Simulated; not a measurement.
# Si2Cl: what a guessed cell relaxes into, part 2 of 2

Aim: relax a trial structure of Si2Cl and see where it ends.

DFT PBE, scalar-relativistic, plane waves, PAW. Earlier steps stand in the parts before.

## 4. Relaxation on the finer mesh

The end of the coarse run is made exact in the group found at a tolerance of 0.06 Å and reduced to its primitive cell.

input.yaml

```yaml
crystal:
  lattice:
    - [-2.6588079658, 2.6588079658, 2.4211567729]
    - [2.6588079658, -2.6588079658, 2.4211567729]
    - [2.6588079658, 2.6588079658, -2.4211567729]
  atoms:
    - { symbol: Si, position: [0.75, 0.25, 0.5] }
    - { symbol: Si, position: [0.25, 0.75, 0.5] }
    - { symbol: Cl, position: [0.5, 0.5, 0.0] }
basis:
  ecutwfc: 420
kpoints:
  mp_grid: { grid: [14, 14, 14] }
hamiltonian:
  xc: pbe
scf:
  occupations: { method: gaussian, width: 0.1 }
output:
  forces: true
  stress: true
  eigenvalues: true
relax:
  adjacent_minimum: "off"
  f_tol: 0.01
  max_steps: 80
  cell: { stress_tol: 0.05 }
```

The run is started by

```
$ dft run input.yaml --threads 1 --pin off --max-ram 2560MiB --backend cpu --events-out ev --progress --plain --runs-dir out
```

Standard output:

```text
Warning: RAYON_NUM_THREADS=1 ignored (pool sized by the plan → 1); use --threads N
Engine: dft, x86_64-unknown-linux-gnu
Pseudopotentials: kind: paw
Pseudopotential: Si, paw, valence charge 4, recommended cutoff 420 eV (normal), Si.paw
Pseudopotential: Cl, paw, valence charge 7, recommended cutoff 420 eV (normal), Cl.paw
Functional definition: PBE
  parameter kappa = 0.804
  parameter beta = 0.06672455060314922
  exchange = pbe_x(kappa = kappa, mu = beta*pi^2/3)
  correlation = pbe_c(beta = beta)
Crystal: 3 atoms, lattice volume = 68.463 Å³
Basis set: ecut = 420 eV, 1353 PW (Γ), exchange–correlation on 60×60×60 points (8 copies of the dense FFT grid, shifted against one another)
Bands: 12, of which v1, the nominal top of the filled ones, is band 8 counted from 1 (7 counted from 0)
Symmetry: 16 space group operations
Space group: I4/mmm (ITA 139), of the structure as read, at distance tolerance 4.1e-5 Å
k-points: 244 of 2744
Non-local potential: Si, projectors of the file, l = 0: 2, l = 1: 2, l = 2: 2
Non-local potential: Cl, projectors of the file, l = 0: 2, l = 1: 2, l = 2: 2
PAW form: soft (Blöchl's): semilocal exchange-correlation on the pseudo side does not see the compensation charge
PAW one-centre angular grid: Si, 110 points (default); XC on 64 Gauss nodes
PAW one-centre angular grid: Cl, 110 points (default); XC on 64 Gauss nodes
Initial density: superposition of atomic densities (neutral atoms: chi_scale 0, normalization atom), corrected by the library's trained network
Initial wavefunctions: pseudopotential atomic-orbital guess
Functional: x = pbe(κ = 0.804, μ = 0.2195149727645171), c = pbe(β = 0.06672455060314922)
SCF iter   1: F=—  HF=-2348.453921 eV  |F-HF|=—  |Δ(HF+E_count)|=         —  Δρ=4.41e-3  dr2=1.59e-2  ethr=1.77e-3  ⟨swp⟩=6.1  Hψ=20389  notcnv=0
preconditioner: auto → Kerker (q_TF=auto, 2.118 Å⁻¹)  [metal: Δε(μ)=0.005 eV  Ē_g=8.731 eV  σ=0.100 eV  W_gap=0.03  n_scr=12 (ndim 8)  ℏωp=17.4 eV  f_vac=0.003  D(μ)=1.96/eV (n_scr^D=12)]
SCF iter   2: F=—  HF=-2348.452076 eV  |F-HF|=—  |Δ(HF+E_count)|=   1.84e-3  Δρ=2.21e-3  dr2=3.93e-3  ethr=1.06e-4  ⟨swp⟩=1.1  Hψ=4941  notcnv=0
SCF iter   3: F=—  HF=-2348.452580 eV  |F-HF|=—  |Δ(HF+E_count)|=   5.03e-4  Δρ=5.86e-4  dr2=4.28e-4  ethr=2.62e-5  ⟨swp⟩=2.3  Hψ=4745  notcnv=0
SCF iter   4: F=—  HF=-2348.452815 eV  |F-HF|=—  |Δ(HF+E_count)|=   2.35e-4  Δρ=1.72e-4  dr2=3.73e-5  ethr=2.85e-6  ⟨swp⟩=2.5  Hψ=4539  notcnv=0
SCF iter   5: F=—  HF=-2348.452847 eV  |F-HF|=—  |Δ(HF+E_count)|=   3.25e-5  Δρ=5.18e-5  dr2=3.27e-6  ethr=2.49e-7  ⟨swp⟩=2.3  Hψ=4503  notcnv=0
SCF iter   6: F=-2348.452851 eV  HF=-2348.452851 eV  |F-HF|=1.03e-7  |Δ(HF+E_count)|=   3.74e-6  Δρ=9.94e-6  dr2=7.94e-8  ethr=6.67e-10  ⟨swp⟩=4.9  Hψ=16030  notcnv=0
SCF 1 converged in 6 iterations: F = -2348.452851 eV  dr2 = 7.94e-8
relax step   1: F+E_penalty+E_count = -2348.45285107 eV  Δ(F+E_penalty+E_count) = +0.000e0 eV  max|allowed force component| = 1.388e-17 eV/Å  Δτ_max = 0.0000 Å  P = +0.036 GPa  Ω = 68.463 Å³  (6 SCF iters, dr2 threshold 1.00e-7 eV, accepted)
Crystal: 3 atoms, lattice volume = 67.928 Å³
Basis set: ecut = 420 eV, 1345 PW (Γ), exchange–correlation on 60×60×60 points (8 copies of the dense FFT grid, shifted against one another)
Initial density: handed on by an earlier stage of this run
Initial wavefunctions: those handed on with the density
iter 1 solved again at ethr=2.48e-6 eV; its pass at ethr=3.10e-3 eV (dr2=3.72e-4 eV) is discarded
SCF iter   1: F=—  HF=-2348.456910 eV  |F-HF|=—  |Δ(HF+E_count)|=         —  Δρ=4.61e-4  dr2=3.15e-4  ethr=2.48e-6  ⟨swp⟩=2.5  Hψ=22860  notcnv=0
preconditioner: auto → Kerker (q_TF=auto, 2.121 Å⁻¹)  [metal: Δε(μ)=0.001 eV  Ē_g=8.777 eV  σ=0.100 eV  W_gap=0.01  n_scr=12 (ndim 8)  ℏωp=17.4 eV  f_vac=0.000  D(μ)=2.01/eV (n_scr^D=12)]
SCF iter   2: F=—  HF=-2348.456840 eV  |F-HF|=—  |Δ(HF+E_count)|=   7.00e-5  Δρ=2.06e-4  dr2=4.92e-5  ethr=2.10e-6  ⟨swp⟩=1.8  Hψ=3813  notcnv=0
SCF iter   3: F=—  HF=-2348.456830 eV  |F-HF|=—  |Δ(HF+E_count)|=   1.00e-5  Δρ=8.26e-5  dr2=5.90e-6  ethr=3.28e-7  ⟨swp⟩=1.7  Hψ=3704  notcnv=0
SCF iter   4: F=-2348.456831 eV  HF=-2348.456830 eV  |F-HF|=1.50e-7  |Δ(HF+E_count)|=   4.66e-7  Δρ=1.61e-5  dr2=2.57e-7  ethr=2.00e-9  ⟨swp⟩=3.8  Hψ=15049  notcnv=0
SCF 2 converged in 4 iterations: F = -2348.456831 eV  dr2 = 2.57e-7
relax step   2: F+E_penalty+E_count = -2348.45683062 eV  Δ(F+E_penalty+E_count) = -3.980e-3 eV  max|allowed force component| = 3.701e-17 eV/Å  Δτ_max = 0.0000 Å  P = +0.106 GPa  Ω = 67.928 Å³  energy of the carried Pulay correction = +2.956e-5 eV  (4 SCF iters, dr2 threshold 3.00e-7 eV, accepted)
Crystal: 3 atoms, lattice volume = 67.697 Å³
iter 1 solved again at ethr=8.52e-7 eV; its pass at ethr=3.10e-3 eV (dr2=1.28e-4 eV) is discarded
SCF iter   1: F=—  HF=-2348.458836 eV  |F-HF|=—  |Δ(HF+E_count)|=         —  Δρ=4.73e-4  dr2=1.15e-4  ethr=8.52e-7  ⟨swp⟩=2.2  Hψ=24197  notcnv=0
preconditioner: auto → Kerker (q_TF=auto, 2.122 Å⁻¹)  [metal: Δε(μ)=0.011 eV  Ē_g=8.781 eV  σ=0.100 eV  W_gap=0.06  n_scr=12 (ndim 8)  ℏωp=17.5 eV  f_vac=0.000  D(μ)=1.98/eV (n_scr^D=12)]
SCF iter   2: F=—  HF=-2348.458822 eV  |F-HF|=—  |Δ(HF+E_count)|=   1.41e-5  Δρ=2.77e-4  dr2=3.95e-5  ethr=7.65e-7  ⟨swp⟩=1.0  Hψ=2928  notcnv=0
SCF iter   3: F=—  HF=-2348.458821 eV  |F-HF|=—  |Δ(HF+E_count)|=   7.70e-7  Δρ=3.11e-5  dr2=1.28e-6  ethr=2.63e-7  ⟨swp⟩=2.5  Hψ=4397  notcnv=0
SCF iter   4: F=—  HF=-2348.458822 eV  |F-HF|=—  |Δ(HF+E_count)|=   8.12e-7  Δρ=1.68e-5  dr2=4.09e-7  ethr=2.00e-9  ⟨swp⟩=5.5  Hψ=14583  notcnv=0
SCF iter   5: F=-2348.458822 eV  HF=-2348.458822 eV  |F-HF|=1.86e-8  |Δ(HF+E_count)|=   4.17e-7  Δρ=4.47e-6  dr2=2.96e-8  ethr=2.00e-9  ⟨swp⟩=4.9  Hψ=11729  notcnv=0
SCF 3 converged in 5 iterations: F = -2348.458822 eV  dr2 = 2.96e-8
relax step   3: F+E_penalty+E_count = -2348.45882246 eV  Δ(F+E_penalty+E_count) = -1.992e-3 eV  max|allowed force component| = 3.701e-17 eV/Å  Δτ_max = 0.0000 Å  P = -0.043 GPa  Ω = 67.697 Å³  energy of the carried Pulay correction = +3.973e-5 eV  (5 SCF iters, dr2 threshold 3.00e-7 eV, accepted)
Crystal: 3 atoms, lattice volume = 67.619 Å³
iter 1 solved again at ethr=8.42e-8 eV; its pass at ethr=3.10e-3 eV (dr2=1.26e-5 eV) is discarded
SCF iter   1: F=—  HF=-2348.458851 eV  |F-HF|=—  |Δ(HF+E_count)|=         —  Δρ=1.03e-4  dr2=1.47e-5  ethr=8.42e-8  ⟨swp⟩=2.3  Hψ=21698  notcnv=0
preconditioner: auto → Kerker (q_TF=auto, 2.123 Å⁻¹)  [metal: Δε(μ)=0.013 eV  Ē_g=8.788 eV  σ=0.100 eV  W_gap=0.08  n_scr=12 (ndim 8)  ℏωp=17.5 eV  f_vac=0.000  D(μ)=1.98/eV (n_scr^D=12)]
SCF iter   2: F=—  HF=-2348.458847 eV  |F-HF|=—  |Δ(HF+E_count)|=   3.80e-6  Δρ=4.81e-5  dr2=2.68e-6  ethr=8.42e-8  ⟨swp⟩=2.0  Hψ=3991  notcnv=0
SCF iter   3: F=—  HF=-2348.458846 eV  |F-HF|=—  |Δ(HF+E_count)|=   8.19e-7  Δρ=1.43e-5  dr2=2.04e-7  ethr=1.79e-8  ⟨swp⟩=1.9  Hψ=4344  notcnv=0
SCF iter   4: F=-2348.458846 eV  HF=-2348.458846 eV  |F-HF|=2.87e-9  |Δ(HF+E_count)|=   4.88e-8  Δρ=2.92e-6  dr2=5.48e-9  ethr=1.94e-10  ⟨swp⟩=4.8  Hψ=10118  notcnv=0
SCF 4 converged in 4 iterations: F = -2348.458846 eV  dr2 = 5.48e-9
relax step   4: F+E_penalty+E_count = -2348.45884606 eV  Δ(F+E_penalty+E_count) = -2.360e-5 eV  max|allowed force component| = 4.163e-17 eV/Å  Δτ_max = 0.0000 Å  P = +0.012 GPa  Ω = 67.619 Å³  energy of the carried Pulay correction = +4.471e-5 eV  (4 SCF iters, dr2 threshold 2.91e-8 eV, accepted)
Initial wavefunctions: pseudopotential atomic-orbital guess (no wavefunctions were taken with the density)
iter 1 solved again at ethr=3.27e-7 eV; its pass at ethr=3.10e-3 eV (dr2=4.90e-5 eV) is discarded
SCF iter   1: F=—  HF=-2348.458815 eV  |F-HF|=—  |Δ(HF+E_count)|=         —  Δρ=1.10e-5  dr2=1.03e-8  ethr=3.27e-7  ⟨swp⟩=3.0  Hψ=28245  notcnv=0
eigensolver tolerance schedule: the retry pair's looser diagonalisation over-reported the residual by 4741.25 of it (diagonalisation noise at 1.00 of the residual, at the tolerance the schedule requests for it); recorded, not acted on — ethr = c·dr2/N_el stays at c = 1.0e-1
preconditioner: auto → Kerker (q_TF=auto, 2.123 Å⁻¹)  [metal: Δε(μ)=0.013 eV  Ē_g=8.789 eV  σ=0.100 eV  W_gap=0.07  n_scr=12 (ndim 8)  ℏωp=17.5 eV  f_vac=0.000  D(μ)=1.98/eV (n_scr^D=12)]
SCF iter   2: F=—  HF=-2348.458816 eV  |F-HF|=—  |Δ(HF+E_count)|=   6.08e-7  Δρ=5.69e-6  dr2=3.81e-9  ethr=6.89e-11  ⟨swp⟩=2.8  Hψ=5648  notcnv=0
SCF iter   3: F=—  HF=-2348.458816 eV  |F-HF|=—  |Δ(HF+E_count)|=   1.85e-7  Δρ=1.35e-6  dr2=6.85e-10  ethr=2.54e-11  ⟨swp⟩=2.0  Hψ=4524  notcnv=0
SCF iter   4: F=—  HF=-2348.458816 eV  |F-HF|=—  |Δ(HF+E_count)|=   4.01e-9  Δρ=4.49e-7  dr2=6.82e-11  ethr=4.57e-12  ⟨swp⟩=2.3  Hψ=4481  notcnv=0
SCF iter   5: F=-2348.458816 eV  HF=-2348.458816 eV  |F-HF|=4.09e-12  |Δ(HF+E_count)|=  7.44e-10  Δρ=4.77e-8  dr2=9.49e-13  ethr=1.00e-12  ⟨swp⟩=6.2  Hψ=12779  notcnv=0
SCF 5 converged in 5 iterations: F = -2348.458816 eV  dr2 = 9.49e-13
relax step   5: F+E_penalty+E_count = -2348.45881598 eV  Δ(F+E_penalty+E_count) = +3.008e-5 eV  max|allowed force component| = 9.252e-18 eV/Å  Δτ_max = 0.0000 Å  P = +0.011 GPa  Ω = 67.619 Å³  stress off target by 1.58e-2 GPa  SCF on the basis re-selected at this cell (its energy is not comparable with the rows above)  (5 SCF iters)
basis re-selected at this cell: Δ(F+E_penalty+E_count) = +3.008e-5 eV, ΔP = -0.001 GPa vs the last step (what re-selecting the basis moved, of the pressure what is left beyond the Pulay correction that the steps carried, after the strain that the cell walked since its last selection, with what the two solves' SCF thresholds leave and, on support functions, any second-order correction that the steps lacked; it is no measure of the basis error at this ecutwfc). This SCF's stress stands 1.58e-2 GPa from its target on what of the cell is left free (relax.cell.stress_tol is 5.00e-2 GPa) and its largest allowed force component is 9.25e-18 eV/Å (relax.f_tol is 1.00e-2 eV/Å): within both
SCF converged after 5 iterations
Free energy (F): -2348.458816 eV
Harris-Foulkes:  -2348.458816 eV  (|F-HF|=4.09e-12)
Internal energy: -2348.448920 eV  (E = F + TS)
E sigma→0 (E₀):  -2348.453868 eV
Entropy (-TS):   -0.009896 eV (-3.299 meV/atom)
Fermi energy:    5.545574 eV
--- Per-component energies (eV) ---
  E_band       = -11.621399
  E_kinetic    = 233.888793
  E_local      = -305.963500  (includes V_loc(G=0)·N_el)
  E_nonlocal   = 81.074021
  E_hartree    = 95.014570
  E_xc         = -214.564234
  E_vxc        = -211.340516  (∫ρ·V_xc dr)
  E_paw        = -1682.298939  (= ΣΔE_a)
  E_vpaw       = 0.690554  (= ΣTr[D̂ρ^β])
  E_aug_tail   = 0.000109  (compensation charges beyond the density's cutoff)
  E_ewald      = -555.599739
  E_smearing   = -0.009896  (= −TS)
  E_closure    = 0.000000  (closes the sum)
  Σ components = -2348.458816   (vs F -2348.458816, Δ=0.00e0)
--- Forces (eV/Å), atoms counted from 1 ---
  atom   1  Si     0.00000000    -0.00000000     0.00000000
  atom   2  Si     0.00000000    -0.00000000     0.00000000
  atom   3  Cl     0.00000000     0.00000000    -0.00000000
  max |Σ_I F_I| component: 2.78e-17 eV/Å
--- Stress (GPa, compression-positive) ---
        0.008605       0.000000      -0.000000
        0.000000       0.008605      -0.000000
        0.000000      -0.000000       0.015812
  P = ⅓ Tr σ = 0.0110 GPa (0.110 kbar)
--- Band table (eV; the first three rows and the last of 244) ---
  k-point 0: bands = ["-11.1574", "-3.4939", "0.3455", "0.3455", "1.2708", "2.1336", "2.9995", "6.4793", "6.4793", "6.8371", "6.8371", "8.8474"]
  k-point 1: bands = ["-11.1447", "-3.5589", "0.3055", "0.4291", "1.2357", "2.1947", "2.9119", "6.5031", "6.5770", "6.6498", "6.8433", "9.1090"]
  k-point 2: bands = ["-11.1086", "-3.7319", "0.2024", "0.6605", "1.1420", "2.3635", "2.6968", "5.8447", "6.8326", "6.8544", "7.1103", "9.5691"]
  k-point 243: bands = ["-10.7873", "-3.2372", "-0.9312", "-0.9312", "-0.8596", "1.5362", "4.4103", "6.5175", "6.5175", "9.2730", "9.2730", "10.3739"]
--- Relaxed structure (4 steps of the walk, 4 accepted, 1 SCFs on fresh bases) ---
  F+E_penalty+E_count = -2348.45881598 eV   max|allowed force component| = 9.252e-18 eV/Å   (the final SCF, on the basis selected at the relaxed cell)
  cell:  # Å, volume = 67.6188 Å³
    - [-2.625844630958231, 2.625844630958231, 2.4517119743973574]
    - [2.625844630958231, -2.625844630958231, 2.4517119743973574]
    - [2.625844630958231, 2.625844630958231, -2.4517119743973574]
  atoms:
    - { symbol: Si, position: [0.7500000000000001, 0.24999999999999994, 0.5000000000000001] }
    - { symbol: Si, position: [0.24999999999999994, 0.7500000000000001, 0.5000000000000001] }
    - { symbol: Cl, position: [0.5, 0.5, 1.038984773979038e-36] }
```

Run time: 3.2 min. Hardware: 1 thread of Intel Xeon at 2.50GHz (Skylake/Cascade Lake), shared host; peak memory 0.51 GiB.

Relaxation path:

| step | energy from step 1 (eV/cell) | largest force component (eV/Å) | pressure (GPa) | volume (Å³) |
| --- | --- | --- | --- | --- |
| 1 | 0.0000 | 0.0000 | 0.04 | 68.46 |
| 2 | -0.0040 | 0.0000 | 0.11 | 67.93 |
| 3 | -0.0060 | 0.0000 | -0.04 | 67.70 |
| 4 | -0.0060 | 0.0000 | 0.01 | 67.62 |
| 5 | -0.0060 | 0.0000 | 0.01 | 67.62 |

Step 1 is the start. Step 5 repeats the geometry before it on a plane-wave basis chosen anew for that cell, so its energy need not be comparable with the rows above.

Lengths and angles in the start's conventional setting:

|  | before | after | change |
| --- | --- | --- | --- |
| a (Å) | 5.318 | 5.252 | -1.2 % |
| b (Å) | 5.318 | 5.252 | -1.2 % |
| c (Å) | 4.842 | 4.903 | +1.3 % |
| volume (Å³/atom) | 22.82 | 22.54 | -1.2 % |
| shortest distance (Å) | 2.421 | 2.452 | +1.3 % |
| space group (0.01 Å) | I4/mmm | I4/mmm | same |

The run keeps the 16 symmetry operations of the start, so it could not have lowered the symmetry.

## 5. Summary of results

This closing draws on all 2 parts. Changes of volume or cell count from the first structure of part 1.

```
                                                              quantity                                                                      value
                                symmetry at the end (tolerance 0.05 Å)                                               space group I4/mmm (No. 139)
                                                     conventional cell  a = 5.252 Å, b = 5.252 Å, c = 4.903 Å, α = 90.00°, β = 90.00°, γ = 90.00°
                                                                volume                                                              22.54 Å³/atom
energy over the elements (uncorrected; H, N, O, F and Cl as molecules)                                                              +0.87 eV/atom
                                                       gap on the mesh                                                               none (metal)
```

The space group I4/mmm (No. 139) is kept, and the volume per atom grows by 2.2 % from the first guess. The formation energy is positive, so the separate elements lie lower. No finished test with a distortion of lower symmetry is shown, so the end may be a saddle point. The final runs have no spin polarisation, so a magnetic state may lie lower.
